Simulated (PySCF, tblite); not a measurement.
**C3H14FPSi3: geometry, infrared bands and NMR shifts**

What infrared bands and NMR shifts should C3H14FPSi3 (`FC[C@@H](C[SiH3])[SiH2]P[SiH3]`) show?

Computed with tblite 0.8.0 and PySCF 2.14.0, with density-fitted response routines of our own, on a single molecule in the gas phase. Atoms count from 0, in the outputs and in this text.

## 1. Starting geometry

22 atoms, charge 0, multiplicity 1; geometry from: force field or distance geometry start.

Bonds of the start (Å): F0–C1 1.38, C1–C2 1.54, C2–C3 1.51, C3–Si4 1.87, C2–Si5 1.84, Si5–P6 2.22, P6–Si7 2.23, C1–H8 1.13, C1–H9 1.09, C2–H10 1.11, C3–H11 1.13, C3–H12 1.11, Si4–H13 1.46, Si4–H14 1.49, Si4–H15 1.47, Si5–H16 1.48, Si5–H17 1.46, P6–H18 1.47, Si7–H19 1.45, Si7–H20 1.46, Si7–H21 1.46.

## 2. Optimising the geometry with GFN2-xTB

What the job is given:

```
{"job": {"kind": "relax", "xc": "GFN2-xTB", "basis": "xTB"}, "charge": 0, "multiplicity": 1}
F     -1.618300     0.187200    -2.067400
C     -1.139900     0.944800    -1.024200
C     -0.647100     0.043100     0.118400
C     -1.861100    -0.751100     0.553000
Si    -3.128900     0.493900     1.129500
Si     0.715500    -0.987400    -0.575600
P      2.513300    -0.997100     0.721500
Si     4.055100     0.386300    -0.096400
H     -0.246000     1.492300    -1.439700
H     -1.882300     1.638400    -0.625800
H     -0.344800     0.725400     0.934400
H     -1.606300    -1.465000     1.388600
H     -2.312700    -1.297500    -0.307500
H     -4.117800    -0.088600     2.029000
H     -3.771400     1.148900    -0.045200
H     -2.396200     1.558000     1.841000
H      1.162100    -0.332000    -1.827600
H      0.325100    -2.353100    -0.929300
H      3.098900    -2.338800     0.602200
H      5.099000    -0.342400    -0.799900
H      4.678900     1.040900     1.051900
H      3.414300     1.313200    -1.032500
```

The run is started by

```sh
$ OMP_NUM_THREADS=1 python probes_run.py task.json out
```

One launch serves the whole session: the jobs run in the order shown.

What it wrote:

```text
step      E/eV     max force
  0    -706.75511    2.122
  1    -706.97423    1.135
  2    -707.09783    0.780
  3    -707.16086    0.880
  4    -707.22692    0.721
  5    -707.26126    0.429
  6    -707.28525    0.339
  7    -707.31014    0.396
  8    -707.33161    0.436
  9    -707.35190    0.330
 10    -707.36768    0.298
 11    -707.38054    0.297
 12    -707.39264    0.319
 13    -707.40308    0.263
 14    -707.41372    0.268
 15    -707.42560    0.278
 16    -707.43578    0.275
 17    -707.44224    0.165
 18    -707.44578    0.149
 19    -707.44864    0.139
 20    -707.45308    0.213
 21    -707.45966    0.233
 22    -707.46703    0.223
 23    -707.47242    0.153
 24    -707.47532    0.104
 25    -707.47725    0.116
 26    -707.47956    0.110
 27    -707.48256    0.126
 28    -707.48571    0.142
 29    -707.48823    0.125
 30    -707.49002    0.099
 31    -707.49147    0.083
 32    -707.49289    0.075
 33    -707.49411    0.071
 34    -707.49493    0.048
 35    -707.49553    0.067
 36    -707.49615    0.067
 37    -707.49684    0.066
 38    -707.49739    0.054
 39    -707.49770    0.032
 40    -707.49788    0.034
 41    -707.49802    0.029
 42    -707.49814    0.028
 43    -707.49825    0.020
 44    -707.49834    0.025
 45    -707.49844    0.025
 46    -707.49857    0.029
 47    -707.49870    0.031
 48    -707.49884    0.035
 49    -707.49898    0.037
 50    -707.49914    0.033
 51    -707.49930    0.028
 52    -707.49945    0.031
 53    -707.49965    0.049
 54    -707.49993    0.067
 55    -707.50034    0.072
 56    -707.50080    0.054
 57    -707.50123    0.054
 58    -707.50165    0.046
 59    -707.50214    0.062
 60    -707.50272    0.068
 61    -707.50329    0.047
 62    -707.50374    0.042
 63    -707.50416    0.067
 64    -707.50472    0.084
 65    -707.50551    0.074
 66    -707.50647    0.077
 67    -707.50749    0.065
 68    -707.50865    0.092
 69    -707.51018    0.128
 70    -707.51214    0.127
 71    -707.51409    0.103
 72    -707.51556    0.100
 73    -707.51634    0.129
 74    -707.51774    0.158
 75    -707.51935    0.100
 76    -707.52137    0.048
 77    -707.52234    0.054
 78    -707.52305    0.062
 79    -707.52386    0.064
 80    -707.52523    0.066
 81    -707.52676    0.082
 82    -707.52808    0.085
 83    -707.52917    0.095
 84    -707.53035    0.098
 85    -707.53187    0.090
 86    -707.53342    0.146
 87    -707.53518    0.079
 88    -707.53675    0.099
 89    -707.53846    0.108
 90    -707.54091    0.124
 91    -707.54452    0.177
 92    -707.54720    0.128
 93    -707.54860    0.157
 94    -707.55148    0.113
 95    -707.55328    0.079
 96    -707.55624    0.133
 97    -707.55987    0.182
 98    -707.56377    0.190
 99    -707.56655    0.158
100    -707.56837    0.140
101    -707.57025    0.075
102    -707.57157    0.073
103    -707.57354    0.089
104    -707.57476    0.100
105    -707.57673    0.103
106    -707.57820    0.079
107    -707.57929    0.060
108    -707.57984    0.056
109    -707.58023    0.056
110    -707.58063    0.049
111    -707.58118    0.060
112    -707.58228    0.063
113    -707.58312    0.057
114    -707.58375    0.045
115    -707.58416    0.039
116    -707.58462    0.041
117    -707.58535    0.050
118    -707.58647    0.085
119    -707.58774    0.087
120    -707.58862    0.079
121    -707.58926    0.044
122    -707.58966    0.044
123    -707.59032    0.047
124    -707.59093    0.061
125    -707.59191    0.062
126    -707.59288    0.071
127    -707.59369    0.046
128    -707.59419    0.048
129    -707.59455    0.059
130    -707.59501    0.059
131    -707.59576    0.057
132    -707.59650    0.059
133    -707.59704    0.050
134    -707.59736    0.033
135    -707.59757    0.029
136    -707.59783    0.036
137    -707.59825    0.046
138    -707.59878    0.048
139    -707.59924    0.050
140    -707.59954    0.042
141    -707.59979    0.035
142    -707.60011    0.041
143    -707.60051    0.047
144    -707.60095    0.056
145    -707.60134    0.046
146    -707.60168    0.035
147    -707.60201    0.035
148    -707.60235    0.034
149    -707.60268    0.035
150    -707.60301    0.034
151    -707.60333    0.039
152    -707.60365    0.038
153    -707.60393    0.031
154    -707.60413    0.026
155    -707.60428    0.022
156    -707.60438    0.023
157    -707.60448    0.023
158    -707.60459    0.020
159    -707.60475    0.022
160    -707.60488    0.023
161    -707.60501    0.023
162    -707.60510    0.020
163    -707.60519    0.020
164    -707.60527    0.019
165    -707.60537    0.022
166    -707.60548    0.027
167    -707.60560    0.027
168    -707.60575    0.028
169    -707.60592    0.033
170    -707.60607    0.026
171    -707.60619    0.028
172    -707.60630    0.031
173    -707.60646    0.033
174    -707.60667    0.049
175    -707.60696    0.053
176    -707.60731    0.047
177    -707.60773    0.041
178    -707.60825    0.047
179    -707.60884    0.054
180    -707.60951    0.060
181    -707.61013    0.090
182    -707.61105    0.057
183    -707.61206    0.055
184    -707.61288    0.073
185    -707.61336    0.050
186    -707.61381    0.036
187    -707.61418    0.063
188    -707.61453    0.069
189    -707.61493    0.049
190    -707.61558    0.051
191    -707.61591    0.051
192    -707.61675    0.052
193    -707.61765    0.061
194    -707.61746    0.102
195    -707.61838    0.036
196    -707.61868    0.038
197    -707.61924    0.044
198    -707.61963    0.060
199    -707.62016    0.048
200    -707.62068    0.064
201    -707.62121    0.054
202    -707.62160    0.055
203    -707.62198    0.038
204    -707.62259    0.045
205    -707.62316    0.047
206    -707.62368    0.047
207    -707.62407    0.037
208    -707.62435    0.051
209    -707.62454    0.043
210    -707.62484    0.032
211    -707.62509    0.032
212    -707.62527    0.034
213    -707.62545    0.041
214    -707.62572    0.034
215    -707.62605    0.027
216    -707.62629    0.025
217    -707.62651    0.037
218    -707.62673    0.038
219    -707.62693    0.027
220    -707.62708    0.032
221    -707.62721    0.025
222    -707.62732    0.018
223    -707.62738    0.018
224    -707.62748    0.019
225    -707.62757    0.026
226    -707.62765    0.023
227    -707.62771    0.019
228    -707.62776    0.017
229    -707.62780    0.019
230    -707.62785    0.016
231    -707.62791    0.020
232    -707.62799    0.022
233    -707.62806    0.022
234    -707.62814    0.018
235    -707.62820    0.017
236    -707.62824    0.015
237    -707.62827    0.012
238    -707.62830    0.012
239    -707.62832    0.012
240    -707.62835    0.012
241    -707.62837    0.011
242    -707.62839    0.011
243    -707.62841    0.009
```

The steps of the relaxation: (not every step is listed)

| step | energy from step 0 (eV) | largest force (eV/Å) |
| --- | --- | --- |
| 0 | 0.0000 | 2.1217 |
| 1 | -0.2191 | 1.1354 |
| 2 | -0.3427 | 0.7799 |
| 3 | -0.4058 | 0.8799 |
| 4 | -0.4718 | 0.7213 |
| 5 | -0.5062 | 0.4294 |
| 6 | -0.5301 | 0.3390 |
| 7 | -0.5550 | 0.3959 |
| 8 | -0.5765 | 0.4365 |
| 31 | -0.7364 | 0.0833 |
| 54 | -0.7448 | 0.0673 |
| 77 | -0.7672 | 0.0543 |
| 100 | -0.8133 | 0.1399 |
| 123 | -0.8352 | 0.0468 |
| 146 | -0.8466 | 0.0346 |
| 169 | -0.8508 | 0.0330 |
| 192 | -0.8616 | 0.0521 |
| 215 | -0.8709 | 0.0269 |
| 238 | -0.8732 | 0.0117 |
| 239 | -0.8732 | 0.0117 |
| 240 | -0.8732 | 0.0121 |
| 241 | -0.8733 | 0.0114 |
| 242 | -0.8733 | 0.0110 |
| 243 | -0.8733 | 0.0090 |

Close pairs (by a distance rule), those that changed most:

| bond | before (Å) | after (Å) | change (Å) |
| --- | --- | --- | --- |
| P6–H18 | 1.469 | 1.377 | -0.091 |
| C2–Si5 | 1.844 | 1.916 | +0.072 |
| C3–Si4 | 1.868 | 1.903 | +0.035 |
| C3–H11 | 1.128 | 1.095 | -0.033 |
| C1–H8 | 1.128 | 1.095 | -0.033 |
| Si4–H14 | 1.491 | 1.465 | -0.026 |
| C3–H12 | 1.115 | 1.092 | -0.023 |
| C1–C2 | 1.537 | 1.517 | -0.019 |

The end geometry stands in the next job.

## 3. Harmonic vibrations with GFN2-xTB

What the job is given:

```
{"job": {"kind": "ir", "xc": "GFN2-xTB", "basis": "xTB"}, "charge": 0, "multiplicity": 1}
F     -2.054231    -0.678245    -2.219816
C     -1.438054     0.470501    -1.780061
C     -0.457689     0.163734    -0.663453
C     -1.172242    -0.346769     0.588719
Si    -2.258768     0.933991     1.484125
Si     0.838553    -1.113911    -1.262034
P      2.035708    -1.689097     0.533344
Si     2.965441     0.249308     1.126626
H     -0.929800     0.896910    -2.650773
H     -2.239177     1.142415    -1.453056
H      0.046130     1.107569    -0.426892
H     -0.415414    -0.705342     1.294567
H     -1.769613    -1.219273     0.316783
H     -2.565552     0.436473     2.823878
H     -3.511754     1.170446     0.763415
H     -1.516762     2.196931     1.568082
H      1.633342    -0.498595    -2.338006
H      0.202734    -2.333142    -1.760035
H      3.110406    -2.148242    -0.195600
H      3.354527     1.094725    -0.007348
H      4.152456    -0.073705     1.916758
H      1.979346     0.962703     1.939143
```

What it wrote:

```text
mode    cm-1     km/mol
  1      23.1      0.44
  2      35.0      0.52
  3      48.0      0.16
  4      79.9      3.80
  5      82.7      1.52
  6      97.0      0.63
  7     104.4      1.20
  8     139.3      0.37
  9     184.9      1.24
 10     203.6      4.63
 11     249.6      2.48
 12     314.3      1.74
 13     425.5     29.15
 14     453.0     13.75
 15     473.8     41.21
 16     494.7     37.26
 17     507.9     22.30
 18     515.5     26.91
 19     535.7     64.16
 20     554.7     37.91
 21     582.3     63.62
 22     641.0     74.14
 23     690.3    272.48
 24     714.7     63.93
 25     735.6    187.01
 26     753.0      0.85
 27     758.9     95.84
 28     771.2    115.65
 29     774.4    218.27
 30     776.1    451.59
 31     788.0    301.79
 32     795.9    253.85
 33     804.5    174.14
 34     809.8    158.85
 35     922.8     10.78
 36     974.7     74.55
 37    1048.6      5.48
 38    1121.5     21.44
 39    1146.6     36.42
 40    1183.3     19.02
 41    1226.7      3.98
 42    1283.7     12.13
 43    1314.6      7.46
 44    1332.4     12.93
 45    1456.6      3.52
 46    1470.4      0.35
 47    2173.6    198.26
 48    2218.5    247.24
 49    2236.4    300.16
 50    2252.9    137.49
 51    2258.2    299.38
 52    2266.6    234.95
 53    2270.4    185.82
 54    2285.4    285.66
 55    2358.2    167.71
 56    2913.6     29.33
 57    2926.6     66.04
 58    2933.2     54.35
 59    2949.3     40.29
 60    2979.3     19.06
```

The strongest bands and the atoms that carry them (share of the mass-weighted mode):

| cm⁻¹ | km/mol | atoms |
| --- | --- | --- |
| 690 | 272.5 | H17 38 %, H16 20 %, H18 14 % |
| 776 | 451.6 | H16 25 %, H17 22 %, H18 21 % |
| 788 | 301.8 | H19 51 %, H21 21 %, H20 17 % |
| 796 | 253.8 | H14 35 %, H15 29 %, Si4 12 % |
| 2218 | 247.2 | H19 94 % |
| 2236 | 300.2 | H15 93 % |
| 2258 | 299.4 | H14 91 % |
| 2285 | 285.7 | H13 96 % |

## 4. NMR shieldings: PBE0/pcSseg-1

Settings changed since step 3:

```diff
@@ -1,2 +1,2 @@
-{"job": {"kind": "ir", "xc": "GFN2-xTB", "basis": "xTB"}, "charge": 0, "multiplicity": 1}
+{"job": {"kind": "nmr", "xc": "PBE0", "basis": "pcSseg-1"}, "charge": 0, "multiplicity": 1}
 F     -2.054231    -0.678245    -2.219816
```

Level: GIAO PBE0/pcSseg-1 NMR shielding, non-relativistic, gas phase.

What it wrote:

```text
coarse grid: 19520 points
cycle   1  E = -1431.4925306099  dE =  3.666e-01  |g| = 5.172e-01  |ddm| = 4.097e+00
cycle   2  E = -1431.4635378355  dE =  2.899e-02  |g| = 6.779e-01  |ddm| = 9.845e-01
cycle   3  E = -1431.5449535854  dE = -8.142e-02  |g| = 5.176e-02  |ddm| = 5.848e-01
cycle   4  E = -1431.5453124283  dE = -3.588e-04  |g| = 2.174e-02  |ddm| = 5.351e-02
cycle   5  E = -1431.5454050673  dE = -9.264e-05  |g| = 7.222e-03  |ddm| = 2.605e-02
cycle   6  E = -1431.5454168982  dE = -1.183e-05  |g| = 1.730e-03  |ddm| = 8.718e-03
cycle   7  E = -1431.5454176632  dE = -7.650e-07  |g| = 3.204e-04  |ddm| = 2.594e-03
final grid: 168144 points
cycle   8  E = -1431.5972928720  dE = -3.975e-05  |g| = 7.591e-03  |ddm| = 3.217e-02
cycle   9  E = -1431.5972812256  dE =  1.165e-05  |g| = 1.052e-02  |ddm| = 1.601e-02
cycle  10  E = -1431.5973064876  dE = -2.526e-05  |g| = 7.967e-04  |ddm| = 9.387e-03
cycle  11  E = -1431.5973065906  dE = -1.029e-07  |g| = 2.542e-04  |ddm| = 9.546e-04
cycle  12  E = -1431.5973066021  dE = -1.154e-08  |g| = 4.995e-05  |ddm| = 2.676e-04
cycle  13  E = -1431.5973066026  dE = -5.234e-10  |g| = 1.758e-05  |ddm| = 6.758e-05
converged SCF energy = -1431.5973066026

GIAO shielding tensors (ppm)
atom      isotropic    diamagn.    paramagn.     s11        s22        s33       span
  0 F      421.106     474.971     -53.865    379.657    419.621    464.040     84.383
  1 C      100.991     243.337    -142.346     65.009     87.341    150.624     85.615
  2 C      158.237     252.995     -94.758    151.705    153.426    169.579     17.874
  3 C      179.530     254.459     -74.930    167.815    178.897    191.877     24.061
  4 Si     421.186     880.212    -459.026    377.034    417.729    468.795     91.761
  5 Si     385.244     881.677    -496.433    342.132    383.506    430.094     87.962
  6 P      661.040     969.962    -308.922    587.422    636.049    759.649    172.227
  7 Si     432.958     880.610    -447.651    396.357    436.868    465.651     69.294
  8 H       27.028      29.937      -2.909     22.704     26.846     31.535      8.832
  9 H       26.667      30.296      -3.629     22.504     27.130     30.367      7.864
 10 H       30.917      35.706      -4.789     27.917     29.495     35.337      7.420
 11 H       30.678      34.398      -3.720     22.411     31.898     37.725     15.314
 12 H       30.523      32.543      -2.020     26.493     29.361     35.717      9.224
 13 H       27.765      28.697      -0.931     24.164     25.364     33.769      9.605
 14 H       27.495      29.215      -1.720     23.432     26.144     32.909      9.477
 15 H       28.097      29.704      -1.607     24.519     26.922     32.850      8.331
 16 H       27.098      30.845      -3.746     22.797     25.623     32.875     10.077
 17 H       27.054      30.283      -3.229     22.701     26.179     32.283      9.582
 18 H       31.405      30.540       0.865     24.863     27.467     41.885     17.023
 19 H       27.614      29.895      -2.281     23.840     25.774     33.227      9.388
 20 H       27.559      28.997      -1.438     23.633     24.795     34.250     10.617
 21 H       27.860      30.813      -2.953     23.628     27.388     32.564      8.936
```

It took 63 s on 1 thread of Arm Neoverse V1, shared host; peak memory 1 GiB.

The references, computed at this level on geometries of the same kind, shield at (ppm): 1H TMS 31.72, 13C TMS 186.9, 29Si TMS 349.2, 19F CFCl3 170.9, 31P H3PO4 318.4. Their shielding less the atom's gives the shift. The references are single molecules in the gas phase, so shifts against H2O, NH3, PH3, H3PO4 or CFCl3 are not on the usual liquid scales and can be off by tens of ppm. Atoms listed in one row are averaged.

| atoms | environment | σ (ppm) | δ (ppm) | δ scaled to CDCl3 |
| --- | --- | --- | --- | --- |
| C1 | sp3 CH2 bonded to F | 101.0 | 85.9 | 82.0 |
| C2 | sp3 CH bonded to Si | 158.2 | 28.7 | 26.1 |
| C3 | sp3 CH2 bonded to Si | 179.5 | 7.4 | 5.3 |
| H9 | hydrogen on an sp3 CH2 bonded to F | 26.67 | 5.05 | 4.87 |
| H8 | hydrogen on an sp3 CH2 bonded to F | 27.03 | 4.69 | 4.53 |
| H17 | hydrogen on a silicon bonded to C, P | 27.05 | 4.66 | – |
| H16 | hydrogen on a silicon bonded to C, P | 27.10 | 4.62 | – |
| H19, H20, H21 | hydrogen on a silicon bonded to P | 27.68 | 4.04 | – |
| H13, H14, H15 | hydrogen on a silicon bonded to C | 27.79 | 3.93 | – |
| H12 | hydrogen on an sp3 CH2 bonded to Si | 30.52 | 1.19 | 1.23 |
| H11 | hydrogen on an sp3 CH2 bonded to Si | 30.68 | 1.04 | 1.08 |
| H10 | hydrogen on an sp3 CH bonded to Si | 30.92 | 0.80 | 0.86 |
| H18 | hydrogen on a phosphorus bonded to 2 Si | 31.40 | 0.31 | – |
| F0 | fluorine on an sp3 carbon | 421.1 | -250.2 | – |
| Si5 | silicon bonded to C, P, 2 H | 385.2 | -36.1 | – |
| Si4 | silicon bonded to C, 3 H | 421.2 | -72.0 | – |
| Si7 | silicon bonded to P, 3 H | 433.0 | -83.8 | – |
| P6 | phosphorus bonded to 2 Si, H | 661.0 | -342.7 | – |

The scaled column applies a straight-line fit of computed shieldings to shifts measured in CDCl3, and one for carbons that bear F (root-mean-square error 0.16 ppm for H, 1.9 ppm for C).

Charges from the same density, by scheme (e):

| atoms | Mulliken | IAO | Hirshfeld | ESP fit |
| --- | --- | --- | --- | --- |
| F0 | -0.34 | -0.33 | -0.11 | -0.23 |
| C1 | 0.22 | 0.05 | 0.02 | 0.02 |
| C2 | -0.62 | -0.37 | -0.12 | -0.05 |
| C3 | -0.51 | -0.53 | -0.16 | -0.19 |
| Si4 | 0.48 | 0.59 | 0.31 | 0.37 |
| Si5 | 0.48 | 0.57 | 0.28 | 0.32 |
| P6 | -0.42 | -0.23 | -0.07 | -0.46 |
| Si7 | 0.32 | 0.42 | 0.26 | 0.33 |

Mayer bond orders: F0–C1 0.87, C1–C2 1.03, C2–C3 1.00, C3–Si4 0.91, C2–Si5 0.85, Si5–P6 0.96, P6–Si7 0.94.

## 5. Outcome

| quantity | value |
| --- | --- |
| strongest single infrared mode (GFN2-xTB) | 776 cm⁻¹, 452 km/mol |
| zero-point energy (GFN2-xTB) | 93.5 kcal/mol |
| 13C shifts against TMS (PBE0/pcSseg-1) | 85.9, 28.7, 7.4 ppm |
| 1H shifts against TMS (PBE0/pcSseg-1, means over atoms taken as alike) | 5.05, 4.69, 4.66, 4.62, 4.04, 3.93, 1.19, 1.04, 0.80, 0.31 ppm |
| 19F shifts against CFCl3 (PBE0/pcSseg-1) | -250.2 ppm |
| 29Si shifts against TMS (PBE0/pcSseg-1) | -36.1, -72.0, -83.8 ppm |
| 31P shifts against H3PO4 (PBE0/pcSseg-1) | -342.7 ppm |

In words: The optimisation took 243 steps and gained 0.873 eV; among the close pairs (by a distance rule), P6–H18 changed most, from 1.469 to 1.377 Å. No mode is imaginary among the 60: a minimum at this level. Unscaled tight-binding wavenumbers are off by several per cent, some by more. Its intensities can rank the bands wrongly. C1 (sp3 CH2 bonded to F) lies farthest downfield among carbon, at 85.9 ppm; pulled downfield by the heteroatom. At PBE0/pcSseg-1: The widest tensor belongs to P6: span 172 ppm, with a paramagnetic part of -309 ppm.
